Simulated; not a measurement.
# BaMg2: a trial structure relaxed, part 2 of 2

Where does BaMg2 go from the start given, MoSi2 (C11b) type (I4/mmm, No. 139)?

DFT PBE, scalar-relativistic, plane waves, PAW. The steps go on from the part before.

## Step 4: Relaxing cell and atoms

input.yaml reads:

```yaml
crystal:
  lattice:
    - [-2.0250153399, 2.0250153399, 6.4028092368]
    - [2.0250153399, -2.0250153399, 6.4028092368]
    - [2.0250153399, 2.0250153399, -6.4028092368]
  atoms:
    - { symbol: Ba, position: [0.0, 0.0, 0.0] }
    - { symbol: Mg, position: [0.6960408036, 0.6960408036, 0.0] }
    - { symbol: Mg, position: [0.3039591964, 0.3039591964, 0.0] }
basis:
  ecutwfc: 420
kpoints:
  mp_grid: { grid: [16, 16, 16] }
hamiltonian:
  xc: pbe
scf:
  occupations: { method: gaussian, width: 0.1 }
output:
  forces: true
  stress: true
  eigenvalues: true
relax:
  adjacent_minimum: "off"
  f_tol: 0.01
  max_steps: 80
  cell: { stress_tol: 0.05 }
```

On the command line:

```sh
dft run input.yaml --threads 1 --pin off --max-ram 2560MiB --backend cpu --events-out ev --progress --plain --runs-dir out
```

What it wrote:

```text
Warning: RAYON_NUM_THREADS=1 ignored (pool sized by the plan → 1); use --threads N
basis.fft_grid_basis auto: the FFT boxes are laid along the combinations [[1, 0, 1], [0, 1, 1], [0, 0, 1]] of the cell's own vectors, 4.050, 4.050 and 7.014 Å long. The dense box has 30×30×48 points. Along the cell's own vectors, as sized, it would have 48×48×48, 2.56 times as many. Of the 16 symmetry operations that the crystal satisfies within crystal.symmetry.tolerance (time reversal apart; of a slab, those that keep its plane) the dense box along the cell's own vectors carries 16, and the one as laid loses 12 of those. basis.fft_grid_basis: typed keeps the cell's own vectors: state it where this run's energies or levels are differenced outside the engine with another run's, or held beside a run that keeps those vectors.
Engine: dft, x86_64-unknown-linux-gnu
Pseudopotentials: kind: paw
Pseudopotential: Ba, paw, valence charge 10, recommended cutoff 420 eV (normal), Ba.paw
Pseudopotential: Mg, paw, valence charge 10, recommended cutoff 420 eV (normal), Mg.paw
Functional definition: PBE
  parameter kappa = 0.804
  parameter beta = 0.06672455060314922
  exchange = pbe_x(kappa = kappa, mu = beta*pi^2/3)
  correlation = pbe_c(beta = beta)
Crystal: 3 atoms, lattice volume = 105.024 Å³
Basis set: ecut = 420 eV, 2041 PW (Γ), FFT grids on a1+a3, a2+a3, a3, exchange–correlation on 60×60×96 points (8 copies of the dense FFT grid, shifted against one another)
Bands: 19, of which v1, the nominal top of the filled ones, is band 15 counted from 1 (14 counted from 0)
Symmetry: 16 space group operations
Space group: I4/mmm (ITA 139), of the structure as read, at distance tolerance 4.7e-5 Å
k-points: 349 of 4096
Non-local potential: Ba, projectors of the file, l = 0: 3, l = 1: 2, l = 2: 2, l = 3: 2
Non-local potential: Mg, projectors of the file, l = 0: 3, l = 1: 2, l = 2: 1
PAW form: soft (Blöchl's): semilocal exchange-correlation on the pseudo side does not see the compensation charge
PAW one-centre angular grid: Ba, 194 points (default); XC on 64 Gauss nodes
PAW one-centre angular grid: Mg, 110 points (default); XC on 64 Gauss nodes
Initial density: superposition of atomic densities (neutral atoms: chi_scale 0, normalization atom), corrected by the library's trained network
Initial wavefunctions: pseudopotential atomic-orbital guess
Functional: x = pbe(κ = 0.804, μ = 0.2195149727645171), c = pbe(β = 0.06672455060314922)
SCF iter   1: F=—  HF=-9797.148018 eV  |F-HF|=—  |Δ(HF+E_count)|=         —  Δρ=1.25e-3  dr2=6.61e-3  ethr=1.77e-3  ⟨swp⟩=6.8  Hψ=36049  notcnv=0
preconditioner: auto → Kerker (q_TF=auto, 2.214 Å⁻¹)  [metal: Δε(μ)=0.001 eV  Ē_g=3.427 eV  σ=0.100 eV  W_gap=0.01  n_scr=24 (ndim 8)  ℏωp=8.9 eV  f_vac=0.000  D(μ)=2.27/eV (n_scr^D=12)]
SCF iter   2: F=—  HF=-9797.147192 eV  |F-HF|=—  |Δ(HF+E_count)|=   8.26e-4  Δρ=8.14e-4  dr2=2.42e-3  ethr=2.20e-5  ⟨swp⟩=2.5  Hψ=13028  notcnv=0
SCF iter   3: F=—  HF=-9797.147014 eV  |F-HF|=—  |Δ(HF+E_count)|=   1.78e-4  Δρ=3.45e-4  dr2=1.30e-4  ethr=8.07e-6  ⟨swp⟩=2.3  Hψ=8804  notcnv=0
SCF iter   4: F=—  HF=-9797.146982 eV  |F-HF|=—  |Δ(HF+E_count)|=   3.23e-5  Δρ=1.29e-4  dr2=1.22e-5  ethr=4.34e-7  ⟨swp⟩=2.0  Hψ=11368  notcnv=0
SCF iter   5: F=—  HF=-9797.146984 eV  |F-HF|=—  |Δ(HF+E_count)|=   1.93e-6  Δρ=5.37e-5  dr2=3.36e-6  ethr=4.05e-8  ⟨swp⟩=2.0  Hψ=11910  notcnv=0
SCF iter   6: F=—  HF=-9797.146982 eV  |F-HF|=—  |Δ(HF+E_count)|=   1.42e-6  Δρ=2.51e-5  dr2=9.36e-7  ethr=1.12e-8  ⟨swp⟩=2.5  Hψ=11152  notcnv=0
SCF iter   7: F=-9797.146982 eV  HF=-9797.146982 eV  |F-HF|=7.60e-8  |Δ(HF+E_count)|=   3.56e-7  Δρ=7.63e-6  dr2=6.75e-8  ethr=3.33e-10  ⟨swp⟩=3.8  Hψ=32890  notcnv=0
SCF 1 converged in 7 iterations: F = -9797.146982 eV  dr2 = 6.75e-8
relax step   1: F+E_penalty+E_count = -9797.14698182 eV  Δ(F+E_penalty+E_count) = +0.000e0 eV  max|allowed force component| = 7.684e-3 eV/Å  Δτ_max = 0.0000 Å  P = +0.006 GPa  Ω = 105.024 Å³  (7 SCF iters, dr2 threshold 1.00e-7 eV, accepted)
Crystal: 3 atoms, lattice volume = 105.053 Å³
Initial density: handed on by an earlier stage of this run
Initial wavefunctions: those handed on with the density
iter 1 solved again at ethr=2.85e-8 eV; its pass at ethr=3.10e-3 eV (dr2=8.56e-6 eV) is discarded
SCF iter   1: F=—  HF=-9797.147037 eV  |F-HF|=—  |Δ(HF+E_count)|=         —  Δρ=4.46e-5  dr2=6.25e-6  ethr=2.85e-8  ⟨swp⟩=3.0  Hψ=40512  notcnv=0
preconditioner: auto → Kerker (q_TF=auto, 2.214 Å⁻¹)  [metal: Δε(μ)=0.007 eV  Ē_g=3.407 eV  σ=0.100 eV  W_gap=0.04  n_scr=24 (ndim 8)  ℏωp=8.9 eV  f_vac=0.000  D(μ)=2.31/eV (n_scr^D=12)]
SCF iter   2: F=—  HF=-9797.147032 eV  |F-HF|=—  |Δ(HF+E_count)|=   5.46e-6  Δρ=2.81e-5  dr2=3.06e-6  ethr=2.08e-8  ⟨swp⟩=1.0  Hψ=6631  notcnv=0
SCF iter   3: F=—  HF=-9797.147031 eV  |F-HF|=—  |Δ(HF+E_count)|=   6.36e-7  Δρ=5.54e-6  dr2=3.68e-8  ethr=1.02e-8  ⟨swp⟩=2.0  Hψ=7541  notcnv=0
SCF iter   4: F=-9797.147031 eV  HF=-9797.147031 eV  |F-HF|=1.60e-10  |Δ(HF+E_count)|=   8.34e-9  Δρ=8.40e-7  dr2=1.20e-9  ethr=2.22e-11  ⟨swp⟩=5.7  Hψ=31283  notcnv=0
SCF 2 converged in 4 iterations: F = -9797.147031 eV  dr2 = 1.20e-9
relax step   2: F+E_penalty+E_count = -9797.14703122 eV  Δ(F+E_penalty+E_count) = -4.940e-5 eV  max|allowed force component| = 3.773e-3 eV/Å  Δτ_max = 0.0018 Å  P = -0.001 GPa  Ω = 105.053 Å³  energy of the carried Pulay correction = -3.138e-7 eV  (4 SCF iters, dr2 threshold 6.65e-9 eV, accepted)
Crystal: 3 atoms, lattice volume = 105.052 Å³
Basis set: ecut = 420 eV, 2057 PW (Γ), FFT grids on a1+a3, a2+a3, a3, exchange–correlation on 60×60×96 points (8 copies of the dense FFT grid, shifted against one another)
iter 1 solved again at ethr=1.09e-7 eV; its pass at ethr=3.10e-3 eV (dr2=3.27e-5 eV) is discarded
SCF iter   1: F=—  HF=-9797.147102 eV  |F-HF|=—  |Δ(HF+E_count)|=         —  Δρ=8.59e-5  dr2=1.75e-5  ethr=1.09e-7  ⟨swp⟩=3.3  Hψ=42768  notcnv=0
preconditioner: auto → Kerker (q_TF=auto, 2.214 Å⁻¹)  [metal: Δε(μ)=0.000 eV  Ē_g=3.409 eV  σ=0.100 eV  W_gap=0.00  n_scr=24 (ndim 8)  ℏωp=8.9 eV  f_vac=0.000  D(μ)=2.33/eV (n_scr^D=12)]
SCF iter   2: F=—  HF=-9797.147095 eV  |F-HF|=—  |Δ(HF+E_count)|=   7.27e-6  Δρ=5.54e-5  dr2=8.81e-6  ethr=5.84e-8  ⟨swp⟩=1.0  Hψ=6631  notcnv=0
SCF iter   3: F=—  HF=-9797.147093 eV  |F-HF|=—  |Δ(HF+E_count)|=   1.55e-6  Δρ=1.07e-5  dr2=1.33e-7  ethr=2.94e-8  ⟨swp⟩=2.0  Hψ=7636  notcnv=0
SCF iter   4: F=—  HF=-9797.147093 eV  |F-HF|=—  |Δ(HF+E_count)|=   7.20e-8  Δρ=2.47e-6  dr2=4.64e-9  ethr=4.42e-10  ⟨swp⟩=2.8  Hψ=11611  notcnv=0
SCF iter   5: F=—  HF=-9797.147093 eV  |F-HF|=—  |Δ(HF+E_count)|=  2.73e-10  Δρ=7.29e-7  dr2=8.24e-10  ethr=1.55e-11  ⟨swp⟩=2.0  Hψ=9518  notcnv=0
SCF iter   6: F=—  HF=-9797.147093 eV  |F-HF|=—  |Δ(HF+E_count)|=  1.20e-10  Δρ=1.64e-7  dr2=5.81e-11  ethr=2.75e-12  ⟨swp⟩=2.4  Hψ=8830  notcnv=0
SCF iter   7: F=-9797.147093 eV  HF=-9797.147093 eV  |F-HF|=3.64e-12  |Δ(HF+E_count)|=  3.64e-12  Δρ=3.51e-8  dr2=1.55e-12  ethr=1.00e-12  ⟨swp⟩=6.0  Hψ=30894  notcnv=0
SCF 3 converged in 7 iterations: F = -9797.147093 eV  dr2 = 1.55e-12
relax step   3: F+E_penalty+E_count = -9797.14709333 eV  Δ(F+E_penalty+E_count) = -6.210e-5 eV  max|allowed force component| = 2.859e-3 eV/Å  Δτ_max = 0.0030 Å  P = -0.007 GPa  Ω = 105.052 Å³  energy of the carried Pulay correction = -8.602e-8 eV  (7 SCF iters, accepted)
Initial wavefunctions: pseudopotential atomic-orbital guess (no wavefunctions were taken with the density)
iter 1 solved again at ethr=2.88e-7 eV; its pass at ethr=3.10e-3 eV (dr2=8.63e-5 eV) is discarded
SCF iter   1: F=—  HF=-9797.147099 eV  |F-HF|=—  |Δ(HF+E_count)|=         —  Δρ=7.91e-6  dr2=1.65e-9  ethr=2.88e-7  ⟨swp⟩=3.0  Hψ=53162  notcnv=0
eigensolver tolerance schedule: the retry pair's looser diagonalisation over-reported the residual by 52197.83 of it (diagonalisation noise at an unbounded share of the residual, at the tolerance the schedule requests for it); recorded, not acted on — ethr = c·dr2/N_el stays at c = 1.0e-1
preconditioner: auto → Kerker (q_TF=auto, 2.214 Å⁻¹)  [metal: Δε(μ)=0.003 eV  Ē_g=3.410 eV  σ=0.100 eV  W_gap=0.01  n_scr=24 (ndim 8)  ℏωp=8.9 eV  f_vac=0.000  D(μ)=2.33/eV (n_scr^D=12)]
SCF iter   2: F=—  HF=-9797.147093 eV  |F-HF|=—  |Δ(HF+E_count)|=   5.97e-6  Δρ=4.00e-6  dr2=4.03e-10  ethr=5.51e-12  ⟨swp⟩=3.4  Hψ=17402  notcnv=0
SCF iter   3: F=—  HF=-9797.147093 eV  |F-HF|=—  |Δ(HF+E_count)|=   1.19e-7  Δρ=1.33e-6  dr2=4.76e-11  ethr=1.34e-12  ⟨swp⟩=3.0  Hψ=11950  notcnv=0
SCF iter   4: F=-9797.147093 eV  HF=-9797.147093 eV  |F-HF|=1.09e-11  |Δ(HF+E_count)|=   1.48e-8  Δρ=4.43e-8  dr2=1.01e-12  ethr=1.00e-12  ⟨swp⟩=6.9  Hψ=36474  notcnv=0
SCF 4 converged in 4 iterations: F = -9797.147093 eV  dr2 = 1.01e-12
relax step   4: F+E_penalty+E_count = -9797.14709321 eV  Δ(F+E_penalty+E_count) = +1.112e-7 eV  max|allowed force component| = 2.859e-3 eV/Å  Δτ_max = 0.0000 Å  P = -0.007 GPa  Ω = 105.052 Å³  stress off target by 1.44e-2 GPa  SCF on the basis re-selected at this cell (its energy is not comparable with the rows above)  (4 SCF iters)
basis re-selected at this cell: Δ(F+E_penalty+E_count) = +1.112e-7 eV, ΔP = +0.000 GPa vs the last step (what re-selecting the basis moved, of the pressure what is left beyond the Pulay correction that the steps carried, after the strain that the cell walked since its last selection, with what the two solves' SCF thresholds leave and, on support functions, any second-order correction that the steps lacked; it is no measure of the basis error at this ecutwfc). This SCF's stress stands 1.44e-2 GPa from its target on what of the cell is left free (relax.cell.stress_tol is 5.00e-2 GPa) and its largest allowed force component is 2.86e-3 eV/Å (relax.f_tol is 1.00e-2 eV/Å): within both
SCF converged after 4 iterations
Free energy (F): -9797.147093 eV
Harris-Foulkes:  -9797.147093 eV  (|F-HF|=1.09e-11)
Internal energy: -9797.135457 eV  (E = F + TS)
E sigma→0 (E₀):  -9797.141275 eV
Entropy (-TS):   -0.011637 eV (-3.879 meV/atom)
Fermi energy:    5.953558 eV
--- Per-component energies (eV) ---
  E_band       = -791.716331
  E_kinetic    = 316.091296
  E_local      = -3856.639236  (includes V_loc(G=0)·N_el)
  E_nonlocal   = 249.171979
  E_hartree    = 1400.057731
  E_xc         = -223.231160
  E_vxc        = -206.770864  (∫ρ·V_xc dr)
  E_paw        = -5811.540327  (= ΣΔE_a)
  E_vpaw       = -93.684999  (= ΣTr[D̂ρ^β])
  E_aug_tail   = -0.000008  (compensation charges beyond the density's cutoff)
  E_ewald      = -1871.045732
  E_smearing   = -0.011637  (= −TS)
  E_closure    = 0.000000  (closes the sum)
  Σ components = -9797.147093   (vs F -9797.147093, Δ=0.00e0)
--- Forces (eV/Å), atoms counted from 1 ---
  atom   1  Ba    -0.00000000     0.00000000    -0.00000000
  atom   2  Mg    -0.00000000    -0.00000000    -0.00285918
  atom   3  Mg     0.00000000     0.00000000     0.00285918
  max |Σ_I F_I| component: 6.94e-18 eV/Å
--- Stress (GPa, compression-positive) ---
       -0.014409       0.000000       0.000000
        0.000000      -0.014409      -0.000000
        0.000000       0.000000       0.007977
  P = ⅓ Tr σ = -0.0069 GPa (-0.069 kbar)
--- Band table (eV; the first three rows and the last of 349) ---
  k-point 0: bands = ["-70.1889", "-70.1869", "-36.9507", "-36.9468", "-36.9465", "-36.9465", "-36.9343", "-36.9343", "-22.5742", "-7.8158", "-7.5247", "-7.5247", "0.6881", "4.7335", "5.2523", "6.5228", "8.1092", "8.1092", "9.6288"]
  k-point 1: bands = ["-70.1889", "-70.1869", "-36.9508", "-36.9479", "-36.9466", "-36.9450", "-36.9347", "-36.9343", "-22.5707", "-7.8094", "-7.5499", "-7.5458", "0.7689", "4.8493", "5.2299", "6.6039", "7.6693", "7.9882", "9.9852"]
  k-point 2: bands = ["-70.1888", "-70.1870", "-36.9509", "-36.9487", "-36.9468", "-36.9430", "-36.9360", "-36.9342", "-22.5607", "-7.7912", "-7.6186", "-7.6052", "1.0067", "5.1742", "5.1789", "6.8377", "6.9496", "7.7083", "9.3505"]
  k-point 348: bands = ["-70.1889", "-70.1869", "-36.9507", "-36.9468", "-36.9465", "-36.9465", "-36.9343", "-36.9343", "-22.5741", "-7.8310", "-7.5250", "-7.5250", "1.2942", "3.0050", "6.4155", "6.5530", "8.8374", "9.0939", "9.0939"]
--- Relaxed structure (3 steps of the walk, 3 accepted, 1 SCFs on fresh bases) ---
  F+E_penalty+E_count = -9797.14709321 eV   max|allowed force component| = 2.859e-3 eV/Å   (the final SCF, on the basis selected at the relaxed cell)
  cell:  # Å, volume = 105.0517 Å³
    - [-2.0222244490957224, 2.0222244490957224, 6.422207543721491]
    - [2.0222244490957224, -2.0222244490957224, 6.422207543721491]
    - [2.0222244490957224, 2.0222244490957224, -6.422207543721491]
  atoms:
    - { symbol: Ba, position: [-2.001680125268695e-35, 1.4097149360346292e-34, 1.1343482929864099e-34] }
    - { symbol: Mg, position: [0.6964163306835657, 0.6964163306835657, -9.90697199114764e-37] }
    - { symbol: Mg, position: [0.3035836693164341, 0.3035836693164341, -1.124441320995262e-34] }
```

It took 1.9 min on 1 thread of Intel Xeon at 2.80GHz (Skylake/Cascade Lake), shared host; peak memory 0.87 GiB.

The steps of the relaxation:

```
step  energy from step 1 (eV/cell)  largest force component (eV/Å)  pressure (GPa)  volume (Å³)
   1                        0.0000                          0.0077            0.01       105.02
   2                        0.0000                          0.0038            0.00       105.05
   3                       -0.0001                          0.0029           -0.01       105.05
   4                       -0.0001                          0.0029           -0.01       105.05
```

Step 1 is the start. Step 4 repeats the geometry before it on a plane-wave basis chosen anew for that cell, so its energy need not be comparable with the rows above.

Lengths and angles in the start's conventional setting:

|  | before | after | change |
| --- | --- | --- | --- |
| a (Å) | 4.050 | 4.044 | -0.1 % |
| b (Å) | 4.050 | 4.044 | -0.1 % |
| c (Å) | 12.806 | 12.844 | +0.3 % |
| volume (Å³/atom) | 35.01 | 35.02 | 0.0 % |
| shortest distance (Å) | 3.180 | 3.174 | -0.2 % |
| space group (0.01 Å) | I4/mmm | I4/mmm | same |

The run keeps the 16 symmetry operations of the start, so it could not have lowered the symmetry.

## Step 5: Changed: mixing.algorithm msr1, mixing.beta 0.5, mixing.ndim 8, n_extra_bands 4

input.yaml reads:

```yaml
crystal:
  lattice:
    - [-2.0222244491, 2.0222244491, 6.4222075437]
    - [2.0222244491, -2.0222244491, 6.4222075437]
    - [2.0222244491, 2.0222244491, -6.4222075437]
  atoms:
    - { symbol: Ba, position: [0.0, 0.0, 0.0] }
    - { symbol: Mg, position: [0.6964163307, 0.6964163307, 0.0] }
    - { symbol: Mg, position: [0.3035836693, 0.3035836693, 0.0] }
basis:
  ecutwfc: 420
kpoints:
  mp_grid: { grid: [16, 16, 16] }
hamiltonian:
  xc: pbe
scf:
  occupations: { method: gaussian, width: 0.1 }
  mixing: { algorithm: msr1, beta: 0.5, ndim: 8 }
  n_extra_bands: 4
output:
  forces: true
  eigenvalues: true
  stress: true
```

On the command line:

```sh
dft run input.yaml --threads 1 --pin off --max-ram 2560MiB --backend cpu --events-out ev --progress --plain --runs-dir out
```

What it wrote, shortened:

```text
Warning: RAYON_NUM_THREADS=1 ignored (pool sized by the plan → 1); use --threads N
[...]
scf.n_extra_bands = 4 over 15 filled bands (N_el = 30.0): the run solves 19 bands
[...]
Pseudopotentials: kind: paw
Pseudopotential: Ba, paw, valence charge 10, recommended cutoff 420 eV (normal), Ba.paw
Pseudopotential: Mg, paw, valence charge 10, recommended cutoff 420 eV (normal), Mg.paw
Functional definition: PBE
[...]
Crystal: 3 atoms, lattice volume = 105.052 Å³
Basis set: ecut = 420 eV, 2057 PW (Γ), FFT grids on a1+a3, a2+a3, a3, exchange–correlation on 60×60×96 points (8 copies of the dense FFT grid, shifted against one another)
Bands: 19, of which v1, the nominal top of the filled ones, is band 15 counted from 1 (14 counted from 0)
Symmetry: 16 space group operations
Space group: I4/mmm (ITA 139), of the structure as read, at distance tolerance 4.7e-5 Å
k-points: 349 of 4096
[...]
SCF converged after 7 iterations
Free energy (F): -9797.147093 eV
[...]
E sigma→0 (E₀):  -9797.141275 eV
Entropy (-TS):   -0.011637 eV (-3.879 meV/atom)
Fermi energy:    5.953565 eV
[...]
--- Forces (eV/Å), atoms counted from 1 ---
  atom   1  Ba     0.00000000     0.00000000     0.00000000
  atom   2  Mg    -0.00000000     0.00000000    -0.00290414
  atom   3  Mg     0.00000000    -0.00000000     0.00290414
[...]
--- Stress (GPa, compression-positive) ---
       -0.014424       0.000000       0.000000
        0.000000      -0.014424       0.000000
        0.000000       0.000000       0.007982
  P = ⅓ Tr σ = -0.0070 GPa (-0.070 kbar)
--- Band table (eV; the first three rows and the last of 349) ---
  k-point 0: bands = ["-70.1885", "-70.1864", "-36.9503", "-36.9463", "-36.9460", "-36.9460", "-36.9338", "-36.9338", "-22.5743", "-7.8158", "-7.5248", "-7.5248", "0.6881", "4.7335", "5.2523", "6.5227", "8.1093", "8.1093", "9.6289"]
[...]
```

Wall time 37 s (1 thread of Intel Xeon at 2.80GHz (Skylake/Cascade Lake), shared host); peak memory 0.8 GiB.

| run | ending | energy change | pressure (GPa) | gap (eV) | force (eV/Å) | cycles | time |
| --- | --- | --- | --- | --- | --- | --- | --- |
| step 4 | converged | 0 | 0.0 | 0.00 | 0.00 | - | 1.9 min |
| variant | converged | 0.0 meV/atom | 0.0 | 0.00 | 0.00 | 7 | 37 s |

Same state: the changed mixing leaves the energy within 0.5 meV/atom.

## Step 6: Results

What follows sums up all 2 parts. Changes of volume or cell count from the first structure of part 1.

Formation energies count from the elements, computed with the same settings in runs not shown here.

```
                          quantity                                                                       value
               cell (conventional)  a = 4.044 Å, b = 4.044 Å, c = 12.844 Å, α = 90.00°, β = 90.00°, γ = 90.00°
                       space group                                                            I4/mmm (No. 139)
                            volume                                                               35.02 Å³/atom
                   gap on the mesh                                                                none (metal)
formation energy from the elements                                                              +0.000 eV/atom
```

What this shows: The space group stayed I4/mmm, and from the first guess the volume went from 33.46 to 35.02 Å³/atom. Its formation energy is near zero.
